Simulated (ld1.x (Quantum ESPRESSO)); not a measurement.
# Radium: generating and testing a TM potential

Task: generate the file, and judge it by its errors in other configurations, its logarithmic derivatives, its ghosts and its cutoff.

Program: ld1.x (Quantum ESPRESSO) 7.5. Reference atom: PBE, scalar-relativistic, spherical and spin-unpolarised. All values are calculated.

### 1 The atom and the settings

The settings as typed:

```json
{"element": "radium (Ra, Z = 88)", "type": "norm-conserving Troullier–Martins (Kleinman–Bylander form)", "frozen core": "[Xe] 4f14 5d10", "valence charge": "10", "reference configuration": "6s2 6p6 6d0 7s1 7p1", "partial waves": "6s (bound): rc 2.45 bohr; 6p (bound): rc 3.00 bohr; 6d (bound, empty): rc 3.15 bohr", "occupied shells without a wave": "7p, 7s", "local potential": "the d channel", "core correction": "not asked for"}
```

### 2 Generating the potential

Input file Ra.in:

```
 &input
   title='Ra', zed=88., rel=1, dft='PBE', iswitch=3,
   config='[Rn] 6d0 7s1 7p1',
   nld=3, rlderiv=3.40, eminld=-5.0, emaxld=5.0, deld=0.02
 /
 &inputp
   pseudotype=2, tm=.true., lloc=2,
   nlcc=.false.,
   file_pseudopw='Ra.UPF', file_wfcaegen='ae.wfc', file_wfcncgen='nc.wfc', file_beta='beta', file_chi='chi'
 /
3
6S  1  0   2.00   0.00  2.45  2.45  0.0
6P  2  1   6.00   0.00  3.00  3.00  0.0
6D  3  2   0.00   0.00  3.15  3.15  0.0
 &test
   configts(1)='6s2 6p6 6d0 7s1 7p1'
 /
```

On the command line:

```console
$ ld1.x < Ra.in > Ra.out
```

What the program wrote to Ra.out (without the banner and most projector matrices):

```text
     Program LD1 v.7.5
     --------------------------- All-electron run ----------------------------

     Ra
     scalar relativistic calculation

     atomic number is 88.00
     dft =PBE   lsd =0 sic =0 latt =0  beta=0.20 tr2=1.0E-14
     Exchange-correlation= PBE
                           (   1   4   3   4   0   0   0)
     mesh =1287 r(mesh) =  99.25211 a.u. xmin = -7.00 dx = 0.01250
     1 Ry =  13.60569312 eV, c = 137.03599908

     n l     nl                  e(Ry)          e(Ha)          e(eV)
     1 0     1S 1( 2.00)     -7661.9038     -3830.9519   -104245.5113
     2 0     2S 1( 2.00)     -1408.1486      -704.0743    -19158.8371
     2 1     2P 1( 6.00)     -1185.8749      -592.9375    -16134.6505
     3 0     3S 1( 2.00)      -349.3746      -174.6873     -4753.4836
     3 1     3P 1( 6.00)      -286.9633      -143.4817     -3904.3352
     4 0     4S 1( 2.00)       -85.7959       -42.8980     -1167.3132
     4 1     4P 1( 6.00)       -65.3857       -32.6929      -889.6181
     3 2     3D 1(10.00)      -229.2522      -114.6261     -3119.1348
     5 0     5S 1( 2.00)       -17.9234        -8.9617      -243.8603
     5 1     5P 1( 6.00)       -11.8350        -5.9175      -161.0240
     4 2     4D 1(10.00)       -43.6375       -21.8187      -593.7184
     6 0     6S 1( 2.00)        -2.6721        -1.3360       -36.3555
     5 2     5D 1(10.00)        -5.1891        -2.5946       -70.6015
     4 3     4F 1(14.00)       -20.1323       -10.0662      -273.9144
     6 1     6P 1( 6.00)        -1.3171        -0.6586       -17.9201
     6 2     6D 1( 0.00)        -0.1618        -0.0809        -2.2014
     7 0     7S 1( 1.00)        -0.2954        -0.1477        -4.0195
     7 1     7P 1( 1.00)        -0.1185        -0.0593        -1.6127

     final scf error:  7.6E-15 reached in  35 iterations

     Etot =  -49948.457627 Ry,  -24974.228813 Ha, -679583.386436 eV

     Ekin =   57794.458865 Ry,   28897.229433 Ha,  786333.671531 eV
     Encl = -125665.702999 Ry,  -62832.851499 Ha,-1709768.991089 eV
     Eh   =   18795.234726 Ry,    9397.617363 Ha,  255722.195857 eV
     Exc  =    -872.448219 Ry,    -436.224110 Ha,  -11870.262735 eV

     normalization and overlap integrals

     s(1S/1S) =  1.000000  <r> =   0.0145  <r2> =    0.0003  r(max) =   0.0087
     s(2S/2S) =  1.000000  <r> =   0.0612  <r2> =    0.0044  r(max) =   0.0516
     s(2P/2P) =  1.000000  <r> =   0.0564  <r2> =    0.0039  r(max) =   0.0438
     s(3S/3S) =  1.000000  <r> =   0.1578  <r2> =    0.0285  r(max) =   0.1455
     s(3P/3P) =  1.000000  <r> =   0.1611  <r2> =    0.0301  r(max) =   0.1474
     s(4S/4S) =  1.000000  <r> =   0.3438  <r2> =    0.1333  r(max) =   0.3239
     s(4P/4P) =  1.000000  <r> =   0.3687  <r2> =    0.1543  r(max) =   0.3448
     s(3D/3D) =  1.000000  <r> =   0.1463  <r2> =    0.0250  r(max) =   0.1207
     s(5S/5S) =  1.000000  <r> =   0.7314  <r2> =    0.5980  r(max) =   0.6857
     s(5P/5P) =  1.000000  <r> =   0.8255  <r2> =    0.7652  r(max) =   0.7673
     s(4D/4D) =  1.000000  <r> =   0.3842  <r2> =    0.1700  r(max) =   0.3491
     s(6S/6S) =  1.000000  <r> =   1.6727  <r2> =    3.1289  r(max) =   1.5260
     s(5D/5D) =  1.000000  <r> =   0.9957  <r2> =    1.1295  r(max) =   0.8804
     s(4F/4F) =  1.000000  <r> =   0.3877  <r2> =    0.1772  r(max) =   0.3081
     s(6P/6P) =  1.000000  <r> =   2.0850  <r2> =    4.9025  r(max) =   1.8407
     s(6D/6D) =  1.000000  <r> =   4.0066  <r2> =   19.3086  r(max) =   2.8868
     s(7S/7S) =  1.000000  <r> =   4.6436  <r2> =   24.3361  r(max) =   3.9955
     s(7P/7P) =  1.000000  <r> =   6.5774  <r2> =   48.8976  r(max) =   5.6699

     ------------------------ End of All-electron run ------------------------

     --------------------- Generating NC pseudopotential ---------------------

      Generating local pot.: lloc=2, matching radius rcloc =   3.1500

      Wfc   6S  rcut= 2.454  Using Troullier-Martins method

      Wfc   6P  rcut= 2.997  Using Troullier-Martins method

     ------------------- End of pseudopotential generation -------------------

     [... the all-electron block is printed once more ...]


     Computing logarithmic derivative in   3.41758

       Warning: n=1, l=0 expected 0 nodes, found 1
       Setting wfc to zero for this iteration
       (This warning will only be printed once per wavefunction)

     Computing logarithmic derivative in   3.41758
     Computing the partial wave expansion
     R is outside the sphere for l=    0 j= 0.00
     R is outside the sphere for l=    1 j= 0.00
       no projector for channel:   2

     ---------------------- Testing the pseudopotential ----------------------

     Ra
     scalar relativistic calculation

     atomic number is 88.00   valence charge is 10.00
     dft =PBE   lsd =0 sic =0 latt =0  beta=0.20 tr2=1.0E-14
     mesh =1287 r(mesh) =  99.25211 xmin = -7.00 dx = 0.01250

     n l     nl             e AE (Ry)        e PS (Ry)    De AE-PS (Ry)
     1 0     6S   1( 2.00)       -2.67208       -2.67208        0.00000
     2 1     6P   1( 6.00)       -1.31710       -1.31710        0.00000
     3 2     6D   1( 0.00)       -0.16180       -0.16180       -0.00000
     2 0     7S   1( 1.00)       -0.29543       -0.32589        0.03046  !
     3 1     7P   1( 1.00)       -0.11853       -0.12031        0.00178

     eps = 3.0E-15  iter = 20

     Etot =  -49948.457627 Ry,  -24974.228813 Ha, -679583.386436 eV
     Etotps =   -48.748686 Ry,     -24.374343 Ha,    -663.259662 eV

     Ekin =      10.365492 Ry,       5.182746 Ha,     141.029707 eV
     Encl =     -84.811806 Ry,     -42.405903 Ha,   -1153.923408 eV
     Ehrt =      37.006515 Ry,      18.503258 Ha,     503.499288 eV
     Ecxc =      -6.581492 Ry,      -3.290746 Ha,     -89.545757 eV
     Epseu=      -4.727395 Ry,      -2.363698 Ha,     -64.319491 eV

     ---------------------- End of pseudopotential test ----------------------
```

Run time: 3.4 s. Hardware: 1 thread, shared host. This counts the later configuration tests of the new file too.

Partial waves on a coarse radial grid (AE all-electron, PS pseudo):

```tsv
r (bohr)	6p AE	6p PS	6d AE	6d PS
0.158	-0.0949	0.0130	-0.0133	0.0005
0.315	0.2586	0.0510	0.1323	0.0037
0.473	-0.1583	0.1121	-0.0297	0.0123
0.630	-0.4150	0.1917	-0.1823	0.0280
0.788	-0.3283	0.2859	-0.2239	0.0524
0.945	-0.0632	0.3873	-0.1764	0.0855
1.102	0.2301	0.4896	-0.0826	0.1269
1.260	0.4774	0.5860	0.0271	0.1755
1.418	0.6533	0.6687	0.1344	0.2288
1.575	0.7593	0.7308	0.2299	0.2837
1.732	0.8083	0.7686	0.3109	0.3375
1.890	0.8138	0.7801	0.3771	0.3876
2.047	0.7885	0.7665	0.4285	0.4310
2.205	0.7429	0.7315	0.4672	0.4667
2.362	0.6859	0.6813	0.4946	0.4936
2.520	0.6229	0.6216	0.5128	0.5122
2.678	0.5586	0.5584	0.5233	0.5231
2.835	0.4964	0.4964	0.5276	0.5276
2.992	0.4377	0.4377	0.5272	0.5272
3.150	0.3831	0.3831	0.5229	0.5229
3.308	0.3336	0.3336	0.5158	0.5158
3.465	0.2895	0.2895	0.5065	0.5065
3.622	0.2503	0.2503	0.4956	0.4956
3.780	0.2156	0.2156	0.4835	0.4835
3.938	0.1853	0.1853	0.4707	0.4707
4.095	0.1591	0.1591	0.4574	0.4574
```

### 3 Testing the new file in other configurations

Input file Ra.test.in:

```
 &input
   title='Ra', zed=88., rel=1, dft='PBE', iswitch=2,
   config='[Rn] 6d0 7s1 7p1'
 /
 &test
   file_pseudo='Ra.UPF', nconf=8,
   configts(1)='6s2 6p6 6d0 7s1 7p1',
   configts(2)='6s2 6p6 6d0 7s2 7p0',
   configts(3)='6s2 6p6 6d0 7s1 7p0',
   configts(4)='6s2 6p6 6d0 7s0 7p0',
   configts(5)='6s2 6p6 6d0 7s1.5 7p0',
   configts(6)='6s2 6p6 6d0 7s0 7p2',
   configts(7)='6s2 6p6 6d0.5 7s1.5 7p0',
   configts(8)='6s1 6p6 6d0 7s2 7p0'
 /
```

On the command line:

```console
$ ld1.x < Ra.test.in > Ra.test.out
```

Ra.test.out, the pseudopotential blocks, each with the warnings that came before it:

```text
     Warning: n=1, l=0 expected 0 nodes, found 1
     ---------------------- Testing the pseudopotential ----------------------

     Ra
     scalar relativistic calculation

     atomic number is 88.00   valence charge is 10.00
     dft =PBE   lsd =0 sic =0 latt =0  beta=0.20 tr2=1.0E-14
     mesh =1287 r(mesh) =  99.25211 xmin = -7.00 dx = 0.01250

     n l     nl             e AE (Ry)        e PS (Ry)    De AE-PS (Ry)
     1 0     6S   1( 2.00)       -2.67208       -2.67208        0.00000
     2 1     6P   1( 6.00)       -1.31710       -1.31710        0.00000
     3 2     6D   1( 0.00)       -0.16180       -0.16180       -0.00000
     2 0     7S   1( 1.00)       -0.29543       -0.32589        0.03046  !
     3 1     7P   1( 1.00)       -0.11853       -0.12031        0.00178

     eps = 3.1E-15  iter = 20

     Etot =  -49948.457627 Ry,  -24974.228813 Ha, -679583.386435 eV
     Etotps =   -48.748686 Ry,     -24.374343 Ha,    -663.259662 eV

     Ekin =      10.365492 Ry,       5.182746 Ha,     141.029707 eV
     Encl =     -84.811806 Ry,     -42.405903 Ha,   -1153.923409 eV
     Ehrt =      37.006515 Ry,      18.503258 Ha,     503.499288 eV
     Ecxc =      -6.581492 Ry,      -3.290746 Ha,     -89.545757 eV
     Epseu=      -4.727395 Ry,      -2.363698 Ha,     -64.319491 eV

     ---------------------- End of pseudopotential test ----------------------

     ---------------------- Testing the pseudopotential ----------------------

     Ra
     [...]
     n l     nl             e AE (Ry)        e PS (Ry)    De AE-PS (Ry)
     1 0     6S   1( 2.00)       -2.56992       -2.54783       -0.02209  !
     2 1     6P   1( 6.00)       -1.21853       -1.20023       -0.01830  !
     3 2     6D   1( 0.00)       -0.09640       -0.08706       -0.00935  !
     2 0     7S   1( 2.00)       -0.24118       -0.25895        0.01778  !
     3 1     7P   1( 0.00)       -0.07414       -0.06954       -0.00460

     eps = 1.5E-15  iter = 23

     Etot =  -49948.629694 Ry,  -24974.314847 Ha, -679585.727526 eV
     Etotps =   -48.946210 Ry,     -24.473105 Ha,    -665.947115 eV
     dEtot_ae =      -0.172067 Ry
     dEtot_ps =      -0.197524 Ry,   Delta E=       0.025457 Ry

     [...]
     ---------------------- End of pseudopotential test ----------------------

     ---------------------- Testing the pseudopotential ----------------------

     Ra
     [...]
     n l     nl             e AE (Ry)        e PS (Ry)    De AE-PS (Ry)
     1 0     6S   1( 2.00)       -2.98740       -2.98961        0.00221
     2 1     6P   1( 6.00)       -1.63136       -1.63416        0.00280
     3 2     6D   1( 0.00)       -0.44988       -0.45167        0.00179
     2 0     7S   1( 1.00)       -0.56642       -0.60588        0.03947  !
     3 1     7P   1( 0.00)       -0.34223       -0.34526        0.00304

     eps = 1.9E-15  iter = 12

     Etot =  -49948.229465 Ry,  -24974.114732 Ha, -679580.282135 eV
     Etotps =   -48.518196 Ry,     -24.259098 Ha,    -660.123685 eV
     dEtot_ae =       0.228162 Ry
     dEtot_ps =       0.230490 Ry,   Delta E=      -0.002328 Ry

     [...]
     ---------------------- End of pseudopotential test ----------------------

     ---------------------- Testing the pseudopotential ----------------------

     Ra
     [...]
     n l     nl             e AE (Ry)        e PS (Ry)    De AE-PS (Ry)
     1 0     6S   1( 2.00)       -3.47235       -3.51278        0.04043  !
     2 1     6P   1( 6.00)       -2.10639       -2.14105        0.03466  !
     3 2     6D   1( 0.00)       -0.85801       -0.87950        0.02149  !
     2 0     7S   1( 0.00)       -0.92561       -1.00030        0.07469  !
     3 1     7P   1( 0.00)       -0.63317       -0.65372        0.02055  !

     eps = 8.1E-15  iter =  8

     Etot =  -49947.483654 Ry,  -24973.741827 Ha, -679570.134856 eV
     Etotps =   -47.717090 Ry,     -23.858545 Ha,    -649.224085 eV
     dEtot_ae =       0.973973 Ry
     dEtot_ps =       1.031596 Ry,   Delta E=      -0.057623 Ry

     [...]
     ---------------------- End of pseudopotential test ----------------------

     ---------------------- Testing the pseudopotential ----------------------

     Ra
     [...]
     n l     nl             e AE (Ry)        e PS (Ry)    De AE-PS (Ry)
     1 0     6S   1( 2.00)       -2.76908       -2.75773       -0.01134  !
     2 1     6P   1( 6.00)       -1.41592       -1.40716       -0.00876  !
     3 2     6D   1( 0.00)       -0.26505       -0.26028       -0.00477
     2 0     7S   1( 1.50)       -0.39858       -0.42583        0.02726  !
     3 1     7P   1( 0.00)       -0.20243       -0.20058       -0.00185

     eps = 1.7E-15  iter = 12

     Etot =  -49948.470269 Ry,  -24974.235134 Ha, -679583.558436 eV
     Etotps =   -48.775583 Ry,     -24.387791 Ha,    -663.625608 eV
     dEtot_ae =      -0.012642 Ry
     dEtot_ps =      -0.026897 Ry,   Delta E=       0.014255 Ry

     [...]
     ---------------------- End of pseudopotential test ----------------------

     ---------------------- Testing the pseudopotential ----------------------

     Ra
     [...]
     n l     nl             e AE (Ry)        e PS (Ry)    De AE-PS (Ry)
     1 0     6S   1( 2.00)       -2.76482       -2.78864        0.02382  !
     2 1     6P   1( 6.00)       -1.40554       -1.42463        0.01909  !
     3 2     6D   1( 0.00)       -0.21885       -0.22774        0.00890  !
     2 0     7S   1( 0.00)       -0.33993       -0.38223        0.04230  !
     3 1     7P   1( 2.00)       -0.15347       -0.16043        0.00696  !

     eps = 1.0E-14  iter = 13

     Etot =  -49948.276131 Ry,  -24974.138065 Ha, -679580.917059 eV
     Etotps =   -48.535236 Ry,     -24.267618 Ha,    -660.355533 eV
     dEtot_ae =       0.181496 Ry
     dEtot_ps =       0.213450 Ry,   Delta E=      -0.031954 Ry

     [...]
     ---------------------- End of pseudopotential test ----------------------

     ---------------------- Testing the pseudopotential ----------------------

     Ra
     [...]
     n l     nl             e AE (Ry)        e PS (Ry)    De AE-PS (Ry)
     1 0     6S   1( 2.00)       -2.55068       -2.54352       -0.00717  !
     2 1     6P   1( 6.00)       -1.20190       -1.19532       -0.00658  !
     3 2     6D   1( 0.50)       -0.08846       -0.08448       -0.00398
     2 0     7S   1( 1.50)       -0.23432       -0.25671        0.02238  !
     3 1     7P   1( 0.00)       -0.07231       -0.07077       -0.00154

     eps = 2.3E-15  iter = 15

     Etot =  -49948.557130 Ry,  -24974.278565 Ha, -679584.740251 eV
     Etotps =   -48.860173 Ry,     -24.430087 Ha,    -664.776524 eV
     dEtot_ae =      -0.099504 Ry
     dEtot_ps =      -0.111487 Ry,   Delta E=       0.011984 Ry

     [...]
     ---------------------- End of pseudopotential test ----------------------

     ---------------------- Testing the pseudopotential ----------------------

     Ra
     [...]
     n l     nl             e AE (Ry)        e PS (Ry)    De AE-PS (Ry)
     1 0     6S   1( 1.00)       -3.32102       -3.26610       -0.05492  !
     2 1     6P   1( 6.00)       -1.90404       -1.86042       -0.04362  !
     3 2     6D   1( 0.00)       -0.59744       -0.57068       -0.02677  !
     2 0     7S   1( 2.00)       -0.66861       -0.71071        0.04209  !
     3 1     7P   1( 0.00)       -0.40262       -0.39451       -0.00812  !

     eps = 7.9E-15  iter = 17

     Etot =  -49945.693220 Ry,  -24972.846610 Ha, -679545.774768 eV
     Etotps =   -46.045885 Ry,     -23.022943 Ha,    -626.486185 eV
     dEtot_ae =       2.764407 Ry
     dEtot_ps =       2.702801 Ry,   Delta E=       0.061606 Ry

     [...]
     ---------------------- End of pseudopotential test ----------------------
```

Excitation and ionisation energies from 6s2 6p6 6d0 7s1 7p1, with the error of the potential. The frozen-core shift comes from a second all-electron run, not shown, with the core orbitals held at their reference shape; it is that run's ΔE less the relaxed one.

| valence configuration | charge | ΔE all-electron (eV) | error AE − PS (meV) | frozen-core shift (meV) |
| --- | --- | --- | --- | --- |
| 6s2 6p6 6d0 7s2 7p0 | 0 | -2.341 | +346 | +0.2 |
| 6s2 6p6 6d0 7s1 7p0 | +1 | 3.104 | -32 | +0.9 |
| 6s2 6p6 6d0 7s0 7p0 | +2 | 13.252 | -784 | +2.9 |
| 6s2 6p6 6d0 7s1.5 7p0 | +0.5 | -0.172 | +194 | +0.6 |
| 6s2 6p6 6d0 7s0 7p2 | 0 | 2.469 | -435 | -0.1 |
| 6s2 6p6 6d0.5 7s1.5 7p0 | 0 | -1.354 | +163 | +1.8 |
| 6s1 6p6 6d0 7s2 7p0 | +1 | 37.612 | +838 | +64 |

### 4 Does it scatter like the atom?

Taken from the files of the generation run. The phase is arctan(r·u′/u) with u = r·R, unwrapped, with energies in Ry. A pole is an energy at which the radial function vanishes at the test radius. The pseudo phase is shifted by a multiple of π to meet the all-electron one at the reference energy. Levels narrower than the energy grid can be missing from the poles. The last column is the largest difference on the grid between −1 and +1 Ry.

```tsv
channel	radius (bohr)	reference (Ry)	poles AE	poles PS	window around the reference with phases within 0.05 rad (Ry)	largest difference near zero (rad)
s	3.42	-2.67	-2.62, 1.94	-2.62, 1.11, 4.82	below -0.7	0.604
p	3.42	-1.32	-1.11, 3.34	-1.11, 2.89	below 0.4	0.347
d	3.42	-0.16	0.76	0.74, 4.97	below 2.0	0.006
```

Phases (rad) along the scan:

```tsv
E (Ry)	s AE	s PS	d AE	d PS
-5.00	1.425	1.424	1.436	1.435
-4.48	1.413	1.413	1.427	1.427
-3.96	1.397	1.397	1.417	1.417
-3.44	1.372	1.372	1.404	1.404
-2.92	1.282	1.281	1.388	1.387
-2.40	-1.721	-1.722	1.365	1.365
-1.88	-1.796	-1.799	1.331	1.330
-1.36	-1.867	-1.874	1.271	1.270
-0.84	-1.998	-2.028	1.129	1.128
-0.32	-2.407	-2.670	0.371	0.370
0.20	-3.845	-4.249	-1.294	-1.296
0.72	-4.445	-4.605	-1.560	-1.564
1.24	-4.611	-4.740	-1.675	-1.684
1.76	-4.691	-4.857	-1.786	-1.811
2.28	-4.747	-5.107	-2.000	-2.120
2.80	-4.797	-6.885	-2.981	-3.688
3.32	-4.856	-7.621	-4.260	-4.423
3.84	-4.952	-7.755	-4.516	-4.583
4.36	-5.192	-7.817	-4.611	-4.657
4.88	-6.412	-7.859	-4.665	-4.705
```

### 5 Cutoff and ghost test in a Bessel basis

A separate test, outside the generator: the pseudo-atom's Hamiltonian at the reference potential is diagonalised in spherical Bessel functions j_l(qr) that vanish at 20 bohr, with q² up to the cutoff.

All-electron valence levels (Ry): 6s -2.6721, 7s -0.2954, 6p -1.3171, 7p -0.1185, 6d -0.1618. The lowest levels of each channel (Ry) by cutoff; the last column sums, over occupied levels, occupation times the distance from the level at 400 Ry. A positive value at high cutoff is not a bound level.

```tsv
cutoff (Ry)	s #1	s #2	p #1	p #2	d #1	f #1	Σ f·Δε (mRy)
8	-2.6208	-0.3241	-1.3138	-0.1201	-0.1616	0.0569	124.5
10	-2.6494	-0.3249	-1.3142	-0.1201	-0.1617	0.0569	63.9
12	-2.6630	-0.3255	-1.3156	-0.1201	-0.1617	0.0569	27.5
15	-2.6661	-0.3257	-1.3169	-0.1202	-0.1618	0.0569	13.4
18	-2.6665	-0.3257	-1.3170	-0.1202	-0.1618	0.0569	11.7
21	-2.6682	-0.3258	-1.3170	-0.1202	-0.1618	0.0569	8.4
25	-2.6701	-0.3258	-1.3171	-0.1202	-0.1618	0.0569	4.1
30	-2.6717	-0.3259	-1.3171	-0.1202	-0.1618	0.0569	0.8
35	-2.6719	-0.3259	-1.3171	-0.1202	-0.1618	0.0569	0.4
40	-2.6719	-0.3259	-1.3171	-0.1202	-0.1618	0.0569	0.3
400	-2.6721	-0.3259	-1.3171	-0.1202	-0.1618	0.0569	0.0
```

The sum stays within 10 mRy from 21 Ry and within 1 mRy from 30 Ry. The sum leaves out empty levels, which can need more. Ghost test: no level below the all-electron spectrum of its channel (s, p, d, f tested).

### 6 Outcome

| quantity | value |
| --- | --- |
| cutoffs for 10 and 1 mRy, occupied levels | 21 Ry and 30 Ry |
| bound ghosts | none found |
| largest miss of a reference level | 414 meV (7s) |
| largest test error (AE − PS) | +838 meV, for 6s1 6p6 6d0 7s2 7p0 |
| largest phase difference near zero energy, channels read | 0.604 rad |

**Reading.** Already in the reference configuration the 7s level is off by 414 meV; it has no partial wave or projector of its own. The worst unpolarised test, 6s1 6p6 6d0 7s2 7p0, is off by 838 meV on 37.6 eV; by total energies transferability rates as poor. Freezing the core alone would shift it much less, so the error comes from the pseudisation. It counts as soft on the atom at that tolerance, with 21 Ry needed at the looser tolerance. The slowest occupied level is 6s: taken alone it needs 30 Ry to come within 1 mRy, against 15 Ry for 6p. It is free of bound ghosts as far as tested. Near zero energy the largest phase difference among the channels read is 0.60 rad, in the s channel.
